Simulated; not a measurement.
# Na3SmP2: what a guessed cell relaxes into, part 4 of 4

Where does this trial cell of Na3SmP2 go when cell and atoms are let free?

DFT PBE, scalar-relativistic, plane waves, PAW; 4f electrons in the core of a trivalent norm-conserving potential. The steps go on from the part before.

### 5 Final relaxation

The end of the coarse run is made exact in the group found at a tolerance of 0.06 Å and reduced to its primitive cell.

input.yaml reads:

```yaml
crystal:
  lattice:
    - [7.3368413144, 0.0, 0.0]
    - [-3.6684206572, 6.3538909618, 0.0]
    - [0.0, 0.0, 3.5307922884]
  atoms:
    - { symbol: Na, position: [0.5, 0.0, 0.0] }
    - { symbol: Na, position: [0.0, 0.5, 0.0] }
    - { symbol: Na, position: [0.5, 0.5, 0.0] }
    - { symbol: Sm, position: [0.0, 0.0, 0.0] }
    - { symbol: P, position: [0.3333333333, 0.6666666667, 0.5] }
    - { symbol: P, position: [0.6666666667, 0.3333333333, 0.5] }
basis:
  ecutwfc: 690
kpoints:
  mp_grid: { grid: [6, 6, 10] }
hamiltonian:
  xc: pbe
  pseudopotentials:
    kind: paw
    paw: { Sm: "pseudopotentials/pbe/nc/lanthanide_3plus/Sm.nc.paw" }
scf:
  occupations: { method: gaussian, width: 0.1 }
output:
  forces: true
  stress: true
  eigenvalues: true
relax:
  adjacent_minimum: "off"
  f_tol: 0.01
  max_steps: 80
  cell: { stress_tol: 0.05 }
```

Run with:

```bash
dft run input.yaml --threads 1 --pin off --max-ram 2560MiB --backend cpu --events-out ev --progress --plain --runs-dir out
```

The log of the run:

```text
Warning: RAYON_NUM_THREADS=1 ignored (pool sized by the plan → 1); use --threads N
Sm: read from a norm-conserving record beside PAW files; such a site has no one-centre terms, and under a hybrid no exact exchange with its core (scaled_semilocal), whatever hamiltonian.pseudopotentials.frozen_core_exchange says
Engine: dft, x86_64-unknown-linux-gnu
Pseudopotentials: kind: paw
Pseudopotential: Na, paw, valence charge 9, recommended cutoff 420 eV (normal), Na.paw
Pseudopotential: Sm, nc, valence charge 11, recommended cutoff 680.284656 eV (normal), <dir>
Pseudopotential: P, paw, valence charge 5, recommended cutoff 420 eV (normal), P.paw
Functional definition: PBE
  parameter kappa = 0.804
  parameter beta = 0.06672455060314922
  exchange = pbe_x(kappa = kappa, mu = beta*pi^2/3)
  correlation = pbe_c(beta = beta)
Crystal: 6 atoms, lattice volume = 164.597 Å³
Basis set: ecut = 690 eV, 6855 PW (Γ), exchange–correlation on 128×128×64 points (8 copies of the dense FFT grid, shifted against one another)
Bands: 30, of which v1, the nominal top of the filled ones, is band 24 counted from 1 (23 counted from 0)
Symmetry: 24 space group operations
Space group: P6/mmm (ITA 191), of the structure as read, at distance tolerance 5.5e-5 Å
k-points: 42 of 360
Non-local potential: Na, projectors of the file, l = 0: 3, l = 1: 2, l = 2: 1
Non-local potential: Sm, projectors of the file, l = 0: 2, l = 1: 2, l = 2: 2, l = 3: 1
Non-local potential: P, projectors of the file, l = 0: 2, l = 1: 2, l = 2: 2
PAW form: soft (Blöchl's): semilocal exchange-correlation on the pseudo side does not see the compensation charge
PAW one-centre angular grid: Na, 110 points (default); XC on 64 Gauss nodes
PAW one-centre angular grid: P, 110 points (default); XC on 64 Gauss nodes
Initial density: superposition of atomic densities (chi_scale 0.1, normalization cell, long waves kept (reshape's long-wave potential 0.03 eV rms))
Initial wavefunctions: pseudopotential atomic-orbital guess
Functional: x = pbe(κ = 0.804, μ = 0.2195149727645171), c = pbe(β = 0.06672455060314922)
SCF iter   1: F=—  HF=-7059.480605 eV  |F-HF|=—  |Δ(HF+E_count)|=         —  Δρ=2.68e-2  dr2=3.21e0  ethr=3.10e-3  ⟨swp⟩=7.4  Hψ=5456  notcnv=0
preconditioner: auto → Kerker (q_TF=auto, 2.222 Å⁻¹)  [metal: Δε(μ)=0.052 eV  Ē_g=4.726 eV  σ=0.100 eV  W_gap=0.28  n_scr=32 (ndim 8)  ℏωp=11.6 eV  f_vac=0.000  D(μ)=1.93/eV (n_scr^D=6)]
SCF iter   2: F=—  HF=-7059.074202 eV  |F-HF|=—  |Δ(HF+E_count)|=   4.06e-1  Δρ=1.45e-2  dr2=9.78e-1  ethr=3.10e-3  ⟨swp⟩=1.4  Hψ=1636  notcnv=0  defer=9
SCF iter   3: F=—  HF=-7058.904744 eV  |F-HF|=—  |Δ(HF+E_count)|=   1.69e-1  Δρ=4.27e-3  dr2=5.91e-2  ethr=2.04e-3  ⟨swp⟩=2.4  Hψ=1551  notcnv=0  defer=16
SCF iter   4: F=—  HF=-7058.898723 eV  |F-HF|=—  |Δ(HF+E_count)|=   6.02e-3  Δρ=1.90e-3  dr2=1.49e-2  ethr=1.23e-4  ⟨swp⟩=2.1  Hψ=2196  notcnv=0  defer=36
SCF iter   5: F=—  HF=-7058.898482 eV  |F-HF|=—  |Δ(HF+E_count)|=   2.41e-4  Δρ=6.82e-4  dr2=8.66e-4  ethr=3.11e-5  ⟨swp⟩=1.9  Hψ=1672  notcnv=0  defer=36
SCF iter   6: F=—  HF=-7058.899119 eV  |F-HF|=—  |Δ(HF+E_count)|=   6.37e-4  Δρ=1.47e-4  dr2=4.73e-5  ethr=1.80e-6  ⟨swp⟩=2.1  Hψ=1777  notcnv=0  defer=36
SCF iter   7: F=—  HF=-7058.899269 eV  |F-HF|=—  |Δ(HF+E_count)|=   1.50e-4  Δρ=4.72e-5  dr2=1.25e-5  ethr=9.85e-8  ⟨swp⟩=2.5  Hψ=2204  notcnv=0  defer=33
SCF iter   8: F=—  HF=-7058.899269 eV  |F-HF|=—  |Δ(HF+E_count)|=   1.36e-8  Δρ=1.06e-5  dr2=2.97e-7  ethr=2.60e-8  ⟨swp⟩=1.3  Hψ=1282  notcnv=0  defer=33
SCF iter   9: F=-7058.899269 eV  HF=-7058.899269 eV  |F-HF|=2.28e-8  |Δ(HF+E_count)|=   1.59e-7  Δρ=3.09e-6  dr2=4.93e-8  ethr=2.08e-10  ⟨swp⟩=11.1  Hψ=6537  notcnv=0
SCF 1 converged in 9 iterations: F = -7058.899269 eV  dr2 = 4.93e-8
relax step   1: F+E_penalty+E_count = -7058.89926928 eV  Δ(F+E_penalty+E_count) = +0.000e0 eV  max|allowed force component| = 2.220e-16 eV/Å  Δτ_max = 0.0000 Å  P = -0.096 GPa  Ω = 164.597 Å³  (9 SCF iters, dr2 threshold 1.00e-7 eV, accepted)
Crystal: 6 atoms, lattice volume = 163.957 Å³
Basis set: ecut = 690 eV, 6819 PW (Γ), exchange–correlation on 128×128×64 points (8 copies of the dense FFT grid, shifted against one another)
Initial density: handed on by an earlier stage of this run
Initial wavefunctions: those handed on with the density
iter 1 solved again at ethr=5.31e-5 eV; its pass at ethr=3.10e-3 eV (dr2=2.55e-2 eV) is discarded
SCF iter   1: F=—  HF=-7058.935615 eV  |F-HF|=—  |Δ(HF+E_count)|=         —  Δρ=1.89e-3  dr2=2.63e-2  ethr=5.31e-5  ⟨swp⟩=1.9  Hψ=7210  notcnv=0
preconditioner: auto → Kerker (q_TF=auto, 2.223 Å⁻¹)  [metal: Δε(μ)=0.029 eV  Ē_g=4.313 eV  σ=0.100 eV  W_gap=0.16  n_scr=32 (ndim 8)  ℏωp=11.6 eV  f_vac=0.000  D(μ)=3.01/eV (n_scr^D=12)]
SCF iter   2: F=—  HF=-7058.933299 eV  |F-HF|=—  |Δ(HF+E_count)|=   2.32e-3  Δρ=9.95e-4  dr2=2.87e-3  ethr=5.31e-5  ⟨swp⟩=1.2  Hψ=1278  notcnv=0
SCF iter   3: F=—  HF=-7058.932843 eV  |F-HF|=—  |Δ(HF+E_count)|=   4.56e-4  Δρ=5.60e-4  dr2=1.29e-3  ethr=5.97e-6  ⟨swp⟩=1.7  Hψ=1403  notcnv=0
SCF iter   4: F=—  HF=-7058.932628 eV  |F-HF|=—  |Δ(HF+E_count)|=   2.14e-4  Δρ=1.17e-4  dr2=2.57e-5  ethr=2.69e-6  ⟨swp⟩=2.0  Hψ=1609  notcnv=0
SCF iter   5: F=—  HF=-7058.932742 eV  |F-HF|=—  |Δ(HF+E_count)|=   1.14e-4  Δρ=2.33e-5  dr2=2.17e-6  ethr=5.36e-8  ⟨swp⟩=2.0  Hψ=2089  notcnv=0
SCF iter   6: F=-7058.932742 eV  HF=-7058.932742 eV  |F-HF|=6.17e-9  |Δ(HF+E_count)|=   2.79e-7  Δρ=8.82e-6  dr2=1.53e-7  ethr=1.25e-9  ⟨swp⟩=8.4  Hψ=6210  notcnv=0
SCF 2 converged in 6 iterations: F = -7058.932742 eV  dr2 = 1.53e-7
relax step   2: F+E_penalty+E_count = -7058.93274245 eV  Δ(F+E_penalty+E_count) = -3.347e-2 eV  max|allowed force component| = 1.542e-17 eV/Å  Δτ_max = 0.0000 Å  P = +0.315 GPa  Ω = 163.957 Å³  energy of the carried Pulay correction = +3.289e-6 eV  (6 SCF iters, dr2 threshold 6.00e-7 eV, accepted)
Crystal: 6 atoms, lattice volume = 165.599 Å³
Basis set: ecut = 690 eV, 6825 PW (Γ), exchange–correlation on 128×128×64 points (8 copies of the dense FFT grid, shifted against one another)
iter 1 solved again at ethr=6.73e-6 eV; its pass at ethr=3.10e-3 eV (dr2=3.23e-3 eV) is discarded
SCF iter   1: F=—  HF=-7058.936922 eV  |F-HF|=—  |Δ(HF+E_count)|=         —  Δρ=6.35e-4  dr2=3.64e-3  ethr=6.73e-6  ⟨swp⟩=2.4  Hψ=7131  notcnv=0
preconditioner: auto → Kerker (q_TF=auto, 2.220 Å⁻¹)  [metal: Δε(μ)=0.033 eV  Ē_g=4.305 eV  σ=0.100 eV  W_gap=0.19  n_scr=32 (ndim 8)  ℏωp=11.5 eV  f_vac=0.000  D(μ)=3.21/eV (n_scr^D=14)]
SCF iter   2: F=—  HF=-7058.936679 eV  |F-HF|=—  |Δ(HF+E_count)|=   2.43e-4  Δρ=2.77e-4  dr2=1.48e-4  ethr=6.73e-6  ⟨swp⟩=1.0  Hψ=1261  notcnv=0
SCF iter   3: F=—  HF=-7058.936774 eV  |F-HF|=—  |Δ(HF+E_count)|=   9.51e-5  Δρ=1.59e-4  dr2=6.70e-5  ethr=3.09e-7  ⟨swp⟩=1.7  Hψ=1444  notcnv=0
SCF iter   4: F=—  HF=-7058.936779 eV  |F-HF|=—  |Δ(HF+E_count)|=   4.96e-6  Δρ=7.52e-5  dr2=2.01e-5  ethr=1.40e-7  ⟨swp⟩=1.4  Hψ=1280  notcnv=0
SCF iter   5: F=—  HF=-7058.936780 eV  |F-HF|=—  |Δ(HF+E_count)|=   9.73e-7  Δρ=1.79e-5  dr2=1.79e-6  ethr=4.18e-8  ⟨swp⟩=2.3  Hψ=1640  notcnv=0
SCF iter   6: F=-7058.936780 eV  HF=-7058.936780 eV  |F-HF|=3.89e-10  |Δ(HF+E_count)|=   1.73e-7  Δρ=3.48e-6  dr2=3.09e-8  ethr=1.06e-9  ⟨swp⟩=7.2  Hψ=5668  notcnv=0
SCF 3 converged in 6 iterations: F = -7058.936780 eV  dr2 = 3.09e-8
relax step   3: F+E_penalty+E_count = -7058.93677993 eV  Δ(F+E_penalty+E_count) = -4.037e-3 eV  max|allowed force component| = 1.665e-16 eV/Å  Δτ_max = 0.0000 Å  P = +0.144 GPa  Ω = 165.599 Å³  energy of the carried Pulay correction = -1.128e-5 eV  (6 SCF iters, dr2 threshold 5.09e-7 eV, accepted)
Crystal: 6 atoms, lattice volume = 166.639 Å³
Basis set: ecut = 690 eV, 6885 PW (Γ), exchange–correlation on 128×128×64 points (8 copies of the dense FFT grid, shifted against one another)
iter 1 solved again at ethr=5.28e-7 eV; its pass at ethr=3.10e-3 eV (dr2=2.53e-4 eV) is discarded
SCF iter   1: F=—  HF=-7058.937199 eV  |F-HF|=—  |Δ(HF+E_count)|=         —  Δρ=1.85e-4  dr2=2.43e-4  ethr=5.28e-7  ⟨swp⟩=3.0  Hψ=6824  notcnv=0
preconditioner: auto → Kerker (q_TF=auto, 2.217 Å⁻¹)  [metal: Δε(μ)=0.030 eV  Ē_g=4.297 eV  σ=0.100 eV  W_gap=0.17  n_scr=32 (ndim 8)  ℏωp=11.5 eV  f_vac=0.000  D(μ)=3.25/eV (n_scr^D=14)]
SCF iter   2: F=—  HF=-7058.937185 eV  |F-HF|=—  |Δ(HF+E_count)|=   1.43e-5  Δρ=9.04e-5  dr2=1.61e-5  ethr=5.07e-7  ⟨swp⟩=1.0  Hψ=1260  notcnv=0
SCF iter   3: F=—  HF=-7058.937282 eV  |F-HF|=—  |Δ(HF+E_count)|=   9.68e-5  Δρ=5.51e-5  dr2=8.86e-6  ethr=3.35e-8  ⟨swp⟩=1.9  Hψ=1500  notcnv=0
SCF iter   4: F=—  HF=-7058.937284 eV  |F-HF|=—  |Δ(HF+E_count)|=   2.06e-6  Δρ=1.14e-5  dr2=4.74e-7  ethr=1.85e-8  ⟨swp⟩=2.0  Hψ=1534  notcnv=0
SCF iter   5: F=—  HF=-7058.937284 eV  |F-HF|=—  |Δ(HF+E_count)|=   8.62e-8  Δρ=4.99e-6  dr2=6.57e-8  ethr=1.27e-10  ⟨swp⟩=7.3  Hψ=6001  notcnv=0
SCF iter   6: F=-7058.937284 eV  HF=-7058.937284 eV  |F-HF|=8.29e-10  |Δ(HF+E_count)|=   1.08e-8  Δρ=1.26e-6  dr2=4.60e-9  ethr=1.27e-10  ⟨swp⟩=4.7  Hψ=4159  notcnv=0
SCF 4 converged in 6 iterations: F = -7058.937284 eV  dr2 = 4.60e-9
relax step   4: F+E_penalty+E_count = -7058.93728404 eV  Δ(F+E_penalty+E_count) = -5.041e-4 eV  max|allowed force component| = 7.401e-17 eV/Å  Δτ_max = 0.0000 Å  P = +0.001 GPa  Ω = 166.639 Å³  energy of the carried Pulay correction = -2.018e-5 eV  (6 SCF iters, dr2 threshold 6.11e-8 eV, accepted)
Basis set: ecut = 690 eV, 6885 PW (Γ), exchange–correlation on 144×144×60 points (8 copies of the dense FFT grid, shifted against one another)
Initial wavefunctions: pseudopotential atomic-orbital guess (no wavefunctions were taken with the density)
iter 1 solved again at ethr=1.39e-7 eV; its pass at ethr=3.10e-3 eV (dr2=6.67e-5 eV) is discarded
SCF iter   1: F=—  HF=-7058.937324 eV  |F-HF|=—  |Δ(HF+E_count)|=         —  Δρ=2.61e-5  dr2=3.02e-8  ethr=1.39e-7  ⟨swp⟩=4.3  Hψ=10015  notcnv=0
eigensolver tolerance schedule: the retry pair's looser diagonalisation over-reported the residual by 2206.13 of it (diagonalisation noise at 0.11 of the residual, at the tolerance the schedule requests for it); recorded, not acted on — ethr = c·dr2/N_el stays at c = 1.0e-1
preconditioner: auto → Kerker (q_TF=auto, 2.217 Å⁻¹)  [metal: Δε(μ)=0.030 eV  Ē_g=4.299 eV  σ=0.100 eV  W_gap=0.17  n_scr=32 (ndim 8)  ℏωp=11.5 eV  f_vac=0.000  D(μ)=3.24/eV (n_scr^D=14)]
SCF iter   2: F=—  HF=-7058.937335 eV  |F-HF|=—  |Δ(HF+E_count)|=   1.09e-5  Δρ=1.33e-5  dr2=9.63e-9  ethr=6.29e-11  ⟨swp⟩=3.5  Hψ=3092  notcnv=0
SCF iter   3: F=—  HF=-7058.937340 eV  |F-HF|=—  |Δ(HF+E_count)|=   5.82e-6  Δρ=1.39e-6  dr2=4.53e-9  ethr=2.01e-11  ⟨swp⟩=2.0  Hψ=2274  notcnv=0
SCF iter   4: F=—  HF=-7058.937340 eV  |F-HF|=—  |Δ(HF+E_count)|=   2.60e-8  Δρ=4.11e-7  dr2=2.37e-10  ethr=9.43e-12  ⟨swp⟩=1.1  Hψ=1264  notcnv=0
SCF iter   5: F=—  HF=-7058.937340 eV  |F-HF|=—  |Δ(HF+E_count)|=  9.48e-10  Δρ=2.76e-7  dr2=8.22e-11  ethr=1.00e-12  ⟨swp⟩=7.4  Hψ=5787  notcnv=0
SCF iter   6: F=-7058.937340 eV  HF=-7058.937340 eV  |F-HF|=2.00e-11  |Δ(HF+E_count)|=   1.81e-9  Δρ=1.03e-7  dr2=2.95e-11  ethr=1.00e-12  ⟨swp⟩=4.8  Hψ=4213  notcnv=0
SCF 5 converged in 6 iterations: F = -7058.937340 eV  dr2 = 2.95e-11
relax step   5: F+E_penalty+E_count = -7058.93734047 eV  Δ(F+E_penalty+E_count) = -5.643e-5 eV  max|allowed force component| = 1.480e-16 eV/Å  Δτ_max = 0.0000 Å  P = +0.002 GPa  Ω = 166.639 Å³  stress off target by 8.76e-3 GPa  SCF on the basis re-selected at this cell (its energy is not comparable with the rows above)  (6 SCF iters)
basis re-selected at this cell: Δ(F+E_penalty+E_count) = -5.643e-5 eV, ΔP = +0.001 GPa vs the last step (what re-selecting the basis moved, of the pressure what is left beyond the Pulay correction that the steps carried, after the strain that the cell walked since its last selection, with what the two solves' SCF thresholds leave and, on support functions, any second-order correction that the steps lacked; it is no measure of the basis error at this ecutwfc). The dense FFT grid was sized anew with the basis: this SCF ran on 72×72×30 points, the steps before it on 64×64×32, so part of this shift can come from that change (see relax.cell in the input reference). This SCF's stress stands 8.76e-3 GPa from its target on what of the cell is left free (relax.cell.stress_tol is 5.00e-2 GPa) and its largest allowed force component is 1.48e-16 eV/Å (relax.f_tol is 1.00e-2 eV/Å): within both
SCF converged after 6 iterations
Free energy (F): -7058.937340 eV
Harris-Foulkes:  -7058.937340 eV  (|F-HF|=2.00e-11)
Internal energy: -7058.921124 eV  (E = F + TS)
E sigma→0 (E₀):  -7058.929232 eV
Entropy (-TS):   -0.016216 eV (-2.703 meV/atom)
Fermi energy:    4.564342 eV
--- Per-component energies (eV) ---
  E_band       = -778.305003
  E_kinetic    = 753.777884
  E_local      = -4921.930184  (includes V_loc(G=0)·N_el)
  E_nonlocal   = 447.305617
  E_hartree    = 1764.156287
  E_xc         = -506.630750
  E_vxc        = -452.044124  (∫ρ·V_xc dr)
  E_paw        = -1927.869087  (= ΣΔE_a)
  E_vpaw       = -133.726657  (= ΣTr[D̂ρ^β])
  E_aug_tail   = 0.000006  (compensation charges beyond the density's cutoff)
  E_ewald      = -2667.730898
  E_smearing   = -0.016216  (= −TS)
  E_closure    = -0.000000  (closes the sum)
  Σ components = -7058.937340   (vs F -7058.937340, Δ=0.00e0)
--- Forces (eV/Å), atoms counted from 1 ---
  atom   1  Na    -0.00000000     0.00000000     0.00000000
  atom   2  Na    -0.00000000     0.00000000     0.00000000
  atom   3  Na     0.00000000     0.00000000     0.00000000
  atom   4  Sm     0.00000000     0.00000000     0.00000000
  atom   5  P      0.00000000    -0.00000000     0.00000000
  atom   6  P      0.00000000     0.00000000     0.00000000
  max |Σ_I F_I| component: 5.55e-17 eV/Å
--- Stress (GPa, compression-positive) ---
        0.007258      -0.000000       0.000000
       -0.000000       0.007258       0.000000
        0.000000       0.000000      -0.008763
  P = ⅓ Tr σ = 0.0019 GPa (0.019 kbar)
--- Band table (eV; the first three rows and the last of 42) ---
  k-point 0: bands = ["-46.7609", "-46.7598", "-46.7598", "-38.3041", "-18.7558", "-18.7558", "-18.7421", "-18.6939", "-18.6562", "-18.6562", "-18.6538", "-18.6502", "-18.6502", "-17.7416", "-17.7416", "-16.9760", "-4.9758", "-4.4733", "2.1233", "2.1233", "2.4412", "3.1759", "3.1759", "4.2846", "5.5566", "5.5566", "6.1565", "6.1996", "7.0404", "7.0404"]
  k-point 1: bands = ["-46.7607", "-46.7596", "-46.7596", "-38.2989", "-18.7552", "-18.7552", "-18.7416", "-18.6925", "-18.6593", "-18.6555", "-18.6555", "-18.6551", "-18.6551", "-17.7344", "-17.7344", "-17.0477", "-4.8900", "-4.4067", "2.2230", "2.2230", "2.7100", "3.2339", "3.2339", "4.3890", "5.5671", "5.5886", "5.5886", "5.6262", "6.5850", "6.5850"]
  k-point 2: bands = ["-46.7601", "-46.7590", "-46.7590", "-38.2852", "-18.7536", "-18.7536", "-18.7404", "-18.6889", "-18.6736", "-18.6681", "-18.6681", "-18.6537", "-18.6537", "-17.7153", "-17.7153", "-17.2306", "-4.6473", "-4.2197", "2.5099", "2.5099", "3.2885", "3.3854", "3.3854", "4.1435", "4.4704", "5.1967", "5.6584", "5.6584", "5.8841", "5.8841"]
  k-point 41: bands = ["-46.7581", "-46.7581", "-46.7575", "-38.2490", "-18.7472", "-18.7429", "-18.7429", "-18.7064", "-18.7064", "-18.7020", "-18.6643", "-18.6643", "-18.6494", "-17.6805", "-17.6665", "-17.6665", "-3.7098", "-3.7098", "1.8673", "1.8673", "3.3027", "3.5095", "3.5095", "4.6933", "4.8122", "4.8122", "4.9784", "5.7747", "5.7747", "7.3373"]
--- Relaxed structure (4 steps of the walk, 4 accepted, 1 SCFs on fresh bases) ---
  F+E_penalty+E_count = -7058.93734047 eV   max|allowed force component| = 1.480e-16 eV/Å   (the final SCF, on the basis selected at the relaxed cell)
  cell:  # Å, volume = 166.6387 Å³
    - [7.496573529533435, 0.0, 0.0]
    - [-3.7482867647667173, 6.492223117913928, 0.0]
    - [0.0, 0.0, 3.4238890616191204]
  atoms:
    - { symbol: Na, position: [0.5, -3.873076354770434e-35, 0.0] }
    - { symbol: Na, position: [0.0, 0.5, 0.0] }
    - { symbol: Na, position: [0.5, 0.5, 0.0] }
    - { symbol: Sm, position: [3.6672254004627986e-35, 1.2292807560793113e-34, 0.0] }
    - { symbol: P, position: [0.33333333333333337, 0.6666666666666669, 0.5] }
    - { symbol: P, position: [0.6666666666666667, 0.33333333333333337, 0.5] }
```

Wall time 4.3 min (1 thread of Intel Xeon at 2.50GHz (Skylake/Cascade Lake), shared host); peak memory 0.71 GiB.

Relaxation path:

```
step  energy from step 1 (eV/cell)  largest force component (eV/Å)  pressure (GPa)  volume (Å³)
   1                        0.0000                          0.0000           -0.10       164.60
   2                       -0.0335                          0.0000            0.31       163.96
   3                       -0.0375                          0.0000            0.14       165.60
   4                       -0.0380                          0.0000            0.00       166.64
   5                       -0.0381                          0.0000            0.00       166.64
```

Step 1 is the start. Step 5 repeats the geometry before it on a plane-wave basis chosen anew for that cell, so its energy need not be comparable with the rows above.

|  | before | after | change |
| --- | --- | --- | --- |
| a (Å) | 7.337 | 7.497 | +2.2 % |
| b (Å) | 7.337 | 7.497 | +2.2 % |
| c (Å) | 3.531 | 3.424 | -3.0 % |
| volume (Å³/atom) | 27.43 | 27.77 | +1.2 % |
| shortest distance (Å) | 2.757 | 2.759 | +0.1 % |
| space group (0.01 Å) | P6/mmm | P6/mmm | same |

Forces and stress were held to the start's 24 operations: a distortion of lower symmetry was not tested.

### 6 Outcome

This closing draws on all 4 parts. Changes of volume or cell count from the first structure of part 1.

| quantity | value |
| --- | --- |
| symmetry at the end (tolerance 0.05 Å) | space group P6/mmm (No. 191) |
| conventional cell | a = 7.497 Å, b = 7.497 Å, c = 3.424 Å, α = 90.00°, β = 90.00°, γ = 120.00° |
| volume | 27.77 Å³/atom |
| energy over the elements, black P | +0.32 eV/atom |
| gap on the mesh | none (metal) |

In words: The space group P6/mmm (No. 191) is kept, and the volume per atom grows by 26.0 % from the first guess. The formation energy is positive, so the separate elements lie lower. No finished test with a distortion of lower symmetry is shown, so the end may be a saddle point. Spin-orbit coupling is left out for Sm. The lanthanide's 4f electrons sit in the core of its potential, so it is trivalent by construction and shows no f bands or moments.

